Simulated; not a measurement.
# AlSiP: the cost of one run

Computed with an electronic-structure code (DFT PBE+D3(BJ), scalar-relativistic, plane waves, PAW, unless a step's input says otherwise).

2 further runs of the same task are left out: 2 set aside as unsound or not needed.

## Step 1: The system as given

It takes space group P3m1 (No. 156, trigonal). The conventional cell has a = 3.926 Å, b = 3.926 Å, c = 17.409 Å, α = 90.00°, β = 90.00°, γ = 120.00°. Al (site symmetry 3m) is surrounded by 3 P at 2.27 Å. Around P (site symmetry 3m) lie 3 Al at 2.27 Å. Around Si (site symmetry 3m) lie 1 P at 2.81 Å.

Coordinates:

```xyz
3
Lattice="3.9263 0.0000 0.0000 -1.9632 3.4003 0.0000 0.0000 0.0000 17.4088" Properties=species:S:1:pos:R:3 pbc="T T T"
Al    0.0000    2.2669    4.0088
P     1.9632    1.1334    4.0000
Si    0.0000    4.5337    6.8088
```


## Step 2: Setting up the map

Atoms count from 1 in the order of the input.

Si is moved over the surface cell at a fixed height above a rigid substrate; the origin of the map has the adsorbate above Al1; the height is held at 2.80 Å.

- position of Si3 along the first surface vector, from above Al1: 6 values from 0.000 to 0.833, periodic
- position of Si3 along the second surface vector, from above Al1: 6 values from 0.000 to 0.833, periodic

Nothing else is relaxed. Points are written as (first, second).

The two vectors of the plane (Å): (3.926, 0.000, 0.000); (-1.963, 3.400, 0.000).

## Step 3: Point (0/6, 0/6) of the map's two axes

A dipole layer in the vacuum cancels the field that periodic copies would set up if the slab's two faces differ.

input.yaml

```yaml
crystal:
  lattice:
    - [3.9263056458, 0.0, 0.0]
    - [-1.9631528229, 3.4002804323, 0.0]
    - [0.0, 0.0, 17.4087508995]
  atoms:
    - { symbol: Al, position: [0.3333333333, 0.6666666667, 0.230272173] }
    - { symbol: P, position: [0.6666666667, 0.3333333333, 0.2297695006] }
    - { symbol: Si, position: [0.3333333333, 0.6666666667, 0.3911108234], spin: 2.0 }
basis:
  ecutwfc: 420
kpoints:
  mp_grid: { grid: [9, 9, 1] }
hamiltonian:
  xc: pbe
  pseudopotentials: { kind: paw, paw: { folder: soft_1 } }
  dispersion: d3bj
scf:
  occupations: { method: gaussian, width: 0.05 }
output:
  forces: true
  eigenvalues: true
  populations: true
  write_density: true
  write_potential: true
  elf: true
  volumetric_format: npy
magnetization:
  spin_polarized: true
efield:
  axis: 3
  dipole_correction: true
  ramp_width: 0.04
```

Started as:

```console
dft run input.yaml --threads 1 --pin off --max-ram 3072MiB --backend cpu --events-out ev --progress --plain --runs-dir out
```

**Question.** How long does this run take on 1 thread of Arm Neoverse V1, shared host, and how much memory does it need?

About 18 s, with a peak of 0.4 GiB.
